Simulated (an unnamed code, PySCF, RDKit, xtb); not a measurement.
# Isomers of SiCF6, a sample narrowed down, part 2 of 2

Which of a sample of isomers of SiCF6 is the most stable in the gas at 298.15 K, and what are its properties? The sample is small against all isomers, and the most stable one of this formula need not be in it.

xtb, the unnamed code and PySCF; isolated molecules.

### 13 Electronic excitations (TD-CAM-B3LYP/def2-SVPD)

An in-house driver calls PySCF's response routines at TD-CAM-B3LYP/def2-SVPD; it has no typed input.

Log:

```text
coarse grid: 9232 points
cycle   1  E = -925.8059650280  dE =  1.180e+00  |g| = 1.184e+00  |ddm| = 3.667e+00
cycle   2  E = -925.6534135883  dE =  1.526e-01  |g| = 1.608e+00  |ddm| = 2.538e+00
cycle   3  E = -926.0612197889  dE = -4.078e-01  |g| = 5.805e-02  |ddm| = 1.157e+00
cycle   4  E = -926.0617922271  dE = -5.724e-04  |g| = 2.012e-02  |ddm| = 9.854e-02
cycle   5  E = -926.0618689479  dE = -7.672e-05  |g| = 6.538e-03  |ddm| = 3.441e-02
cycle   6  E = -926.0618766351  dE = -7.687e-06  |g| = 1.771e-03  |ddm| = 1.155e-02
final grid: 92760 points
cycle   7  E = -926.1728926859  dE = -2.099e-05  |g| = 3.874e-03  |ddm| = 2.928e-02
cycle   8  E = -926.1728916227  dE =  1.063e-06  |g| = 4.743e-03  |ddm| = 5.349e-03
cycle   9  E = -926.1728949761  dE = -3.353e-06  |g| = 1.522e-04  |ddm| = 2.974e-03
cycle  10  E = -926.1728949802  dE = -4.108e-09  |g| = 7.101e-05  |ddm| = 3.143e-04
cycle  11  E = -926.1728949811  dE = -9.477e-10  |g| = 1.375e-05  |ddm| = 6.890e-05
converged SCF energy = -926.1728949811

Static polarisability (au): isotropic 37.677, principal 36.811 36.813 39.407

Singlet excitations
state   eV       nm        f      main configurations
  1   9.8774    125.5   0.08726   H->L 0.95
  2   9.9789    124.2   0.05908   H->L+1 0.92
  3   9.9804    124.2   0.05906   H->L+2 0.92
  4  11.2080    110.6   0.19468   H->L+3 0.95
  5  11.2296    110.4   0.00000   H-2->L 0.83
  6  11.6436    106.5   0.00866   H-3->L 0.30, H-5->L 0.17, H-4->L 0.12
  7  11.6438    106.5   0.00862   H-4->L 0.30, H-6->L 0.17, H-3->L 0.12
  8  11.7321    105.7   0.00000   H-1->L 0.78

Triplet excitations (Tamm-Dancoff, eV): 8.9326 8.9341 9.1781
```

The roots found:

```
excited state  energy (eV)  strength
            1        9.877    0.0873
            2        9.979    0.0591
            3        9.980    0.0591
            4       11.208    0.1947
            5       11.230    0.0000
            6       11.644    0.0087
            7       11.644    0.0086
            8       11.732    0.0000
```

### 14 NMR shieldings (GIAO PBE0/pcSseg-1)

An in-house driver calls PySCF's response routines at GIAO PBE0/pcSseg-1; it has no typed input.

Log:

```text
coarse grid: 9232 points
cycle   1  E = -925.7549919925  dE =  1.185e+00  |g| = 1.183e+00  |ddm| = 2.706e+00
cycle   2  E = -925.4460992758  dE =  3.089e-01  |g| = 1.887e+00  |ddm| = 1.545e+00
cycle   3  E = -925.9826523928  dE = -5.366e-01  |g| = 3.439e-02  |ddm| = 9.352e-01
cycle   4  E = -925.9828149700  dE = -1.626e-04  |g| = 1.460e-02  |ddm| = 3.666e-02
cycle   5  E = -925.9828382141  dE = -2.324e-05  |g| = 5.509e-03  |ddm| = 9.655e-03
cycle   6  E = -925.9828422882  dE = -4.074e-06  |g| = 1.071e-03  |ddm| = 2.837e-03
final grid: 92760 points
cycle   7  E = -926.0647546020  dE = -4.535e-05  |g| = 3.985e-03  |ddm| = 1.202e-02
cycle   8  E = -926.0647525925  dE =  2.010e-06  |g| = 5.517e-03  |ddm| = 4.655e-03
cycle   9  E = -926.0647573961  dE = -4.804e-06  |g| = 3.191e-04  |ddm| = 2.475e-03
cycle  10  E = -926.0647574070  dE = -1.085e-08  |g| = 1.565e-04  |ddm| = 2.801e-04
cycle  11  E = -926.0647574105  dE = -3.577e-09  |g| = 4.658e-05  |ddm| = 1.101e-04
cycle  12  E = -926.0647574108  dE = -2.526e-10  |g| = 1.403e-05  |ddm| = 2.748e-05
converged SCF energy = -926.0647574108

GIAO shielding tensors (ppm)
atom      isotropic    diamagn.    paramagn.     s11        s22        s33       span
  0 C       58.283     255.678    -197.396     51.651     61.596     61.600      9.949
  1 F      253.466     470.819    -217.354    159.639    264.229    336.529    176.891
  2 F      253.469     468.862    -215.393    159.646    264.230    336.531    176.885
  3 F      253.480     474.275    -220.796    159.662    264.256    336.521    176.859
  4 F      326.855     471.041    -144.186    275.761    293.365    411.439    135.678
  5 F      326.853     469.819    -142.966    275.767    293.356    411.437    135.671
  6 F      326.847     467.673    -140.826    275.723    293.371    411.448    135.724
  7 Si     435.043     878.325    -443.282    420.673    442.216    442.240     21.567
```

Isotropic shieldings, averaged over atoms that the bond graph makes equivalent (absolute, not shifts):

```
     atoms  shielding (ppm)
        C1             58.3
F2, F3, F4            253.5
F5, F6, F7            326.9
       Si8            435.0
```

### 15 The cation at the same geometry (PBE0/def2-SVPD)

Input file input.yaml:

```yaml
crystal:
  periodic: [false, false, false]
  atoms:
    - {symbol: C, position_ang: [2.741944, 0.783564, 0.608232]}
    - {symbol: F, position_ang: [3.056139, 0.604848, 1.893299]}
    - {symbol: F, position_ang: [3.411511, 1.849773, 0.164470]}
    - {symbol: F, position_ang: [3.167279, -0.283101, -0.072444]}
    - {symbol: F, position_ang: [0.092146, -0.265804, 0.929697]}
    - {symbol: F, position_ang: [0.519555, 1.235444, -1.147746]}
    - {symbol: F, position_ang: [0.386062, 2.300371, 1.219256]}
    - {symbol: Si, position_ang: [0.859859, 1.022992, 0.393865]}
basis:
  gaussian: {orbitals: def2-SVPD}
total_charge: 1
hamiltonian: {xc: pbe0}
magnetization: {spin_polarized: true, initial_magnetization: 1}
```

Command:

```console
$ dft run input.yaml --threads 2 --pin off --max-ram 5220MiB --events-out events.jsonl --progress --plain --runs-dir runs
```

Log:

```text
Warning: RAYON_NUM_THREADS=2 ignored (pool sized by the plan → 2); use --threads N
[... 2 set-up lines as earlier in the session ...]
  parameter a = 0.25
  parameter kappa = 0.804
  parameter beta = 0.06672455060314922
  exchange = (1 - a)*pbe_x(kappa = kappa, mu = beta*pi^2/3) + a*exact_x
  correlation = pbe_c(beta = beta)
1524 factors; their error is unknown
mean field evaluation 1: about -25162.3630 eV, gradient 5.9e1 eV
mean field evaluation 2: about -25128.3022 eV, gradient 1.2e2 eV
mean field evaluation 4: about -25172.6770 eV, gradient 5.4e0 eV
mean field evaluation 8: about -25172.7782 eV, gradient 1.1e-1 eV
mean field evaluation 16: about -25172.9418 eV, gradient 9.9e-4 eV
mean field -25172.94182545 eV, -925.0885492524 hartree, gradient 1.0e-5 eV, S^2 0.754214; 0 other end points of the search recorded, 0 dependent functions left out
reference -25172.94187049 eV, -925.0885509077 hartree; 37, 36 occupied and 145, 146 virtual orbitals, 1524 factors
Total energy: -25172.94187049 eV, -925.0885509077 hartree
```

Run time: 7.5 s. Hardware: 2 threads of AMD EPYC 9B14 (Zen 4), shared host; peak memory 0.74 GiB.

Difference from the parent: 13.35 eV.

### 16 The anion at the same geometry (PBE0/def2-SVPD)

Edit input.yaml of step 15 so:

```diff
@@ -12,5 +12,11 @@
 basis:
-  gaussian: {orbitals: def2-SVPD}
-total_charge: 1
-hamiltonian: {xc: pbe0}
-magnetization: {spin_polarized: true, initial_magnetization: 1}
+  gaussian:
+    orbitals: def2-SVPD
+total_charge: -1
+magnetization:
+  spin_polarized: true
+  initial_magnetization: 1
+hamiltonian:
+  xc: pbe0
+scf:
+  lower_state_search: off
```

Command:

```console
$ dft run input.yaml --threads 2 --pin off --max-ram 5220MiB --events-out events.jsonl --progress --plain --runs-dir runs
```

Log, shortened:

```text
Warning: RAYON_NUM_THREADS=2 ignored (pool sized by the plan → 2); use --threads N
[... 2 set-up lines as earlier in the session ...]
[...]
1524 factors; their error is unknown
[...]
mean field -25185.12883845 eV, -925.5364137195 hartree, gradient 3.4e-6 eV, S^2 0.750407; 0 other end points of the search recorded, 0 dependent functions left out
reference -25185.12887366 eV, -925.5364150135 hartree; 38, 37 occupied and 144, 145 virtual orbitals, 1524 factors
Total energy: -25185.12887366 eV, -925.5364150135 hartree
Checks for a lower state left out: stability, starts, cluster_reference, orbital_swaps, neighbouring_geometries, increment
```

It took 5.4 s on 2 threads of AMD EPYC 9B14 (Zen 4), shared host; peak memory 0.65 GiB.

Parent less the species with the added electron: -1.16 eV. The extra electron isn't bound at this geometry, so the number measures the basis, not the molecule.

### 17 The triplet at the same geometry (PBE0/def2-SVPD)

Edit input.yaml of step 16 so:

```diff
@@ -12,11 +12,4 @@
 basis:
-  gaussian:
-    orbitals: def2-SVPD
-total_charge: -1
-magnetization:
-  spin_polarized: true
-  initial_magnetization: 1
-hamiltonian:
-  xc: pbe0
-scf:
-  lower_state_search: off
+  gaussian: {orbitals: def2-SVPD}
+magnetization: {spin_polarized: true, initial_magnetization: 2}
+hamiltonian: {xc: {name: PBE0}}
```

Command:

```console
$ dft run input.yaml --threads 2 --pin off --max-ram 5220MiB --events-out events.jsonl --progress --plain --runs-dir runs
```

Log, shortened:

```text
Warning: RAYON_NUM_THREADS=2 ignored (pool sized by the plan → 2); use --threads N
[... 7 set-up lines as earlier in the session ...]
1524 factors; their error is unknown
mean field evaluation 1: about -25170.0798 eV, gradient 4.4e1 eV
mean field evaluation 2: about -25134.7560 eV, gradient 1.0e2 eV
mean field evaluation 4: about -25176.7620 eV, gradient 5.5e0 eV
mean field evaluation 8: about -25176.8852 eV, gradient 3.0e-1 eV
mean field evaluation 16: about -25177.0086 eV, gradient 1.7e0 eV
mean field evaluation 32: about -25177.5618 eV, gradient 5.9e-6 eV
mean field evaluation 64: about -25177.5615 eV, gradient 1.8e-5 eV
mean field -25177.56266546 eV, -925.2583619908 hartree, gradient 4.5e-6 eV, S^2 2.003304; 8 other end points of the search recorded, 0 dependent functions left out
reference -25177.56270538 eV, -925.2583634578 hartree; 38, 36 occupied and 144, 146 virtual orbitals, 1524 factors
Total energy: -25177.56270538 eV, -925.2583634578 hartree
```

It took 59 s on 2 threads of AMD EPYC 9B14 (Zen 4), shared host; peak memory 1.1 GiB.

It lies 8.73 eV above the singlet.

### 18 Outcome

This closing draws on all 2 parts.

| quantity | value |
| --- | --- |
| lowest structure found | FC(F)(F)[Si](F)(F)F, singlet |
| funnel | 2 starts, 1 minima at GFN2-xTB, 2 screening runs, 2 relaxed, 1 ranked |
| dipole moment (PBE0/def2-SVPD) | 0.19 D |
| HOMO energy (PBE0/def2-SVPD) | -10.90 eV |
| LUMO energy (PBE0/def2-SVPD) | -0.21 eV |
| HOMO–LUMO gap (PBE0/def2-SVPD) | 10.69 eV |
| lowest excitation (TD-CAM-B3LYP/def2-SVPD) | 9.88 eV (f = 0.087) |
| lowest triplet excitation, same level, Tamm-Dancoff | 8.93 eV |
| vertical ionisation energy | 13.35 eV |
| vertical electron affinity | -1.16 eV (unbound: the value depends on the basis) |
| vertical triplet less singlet | +8.73 eV |

The lowest structure found is `FC(F)(F)[Si](F)(F)F`. The search is not exhaustive (a finite list of starts, one conformer a finalist), so a lower isomer can't be ruled out. Only 1 drawn pattern was tried, so whole families of isomers are missing, and the result ranks this sample alone.
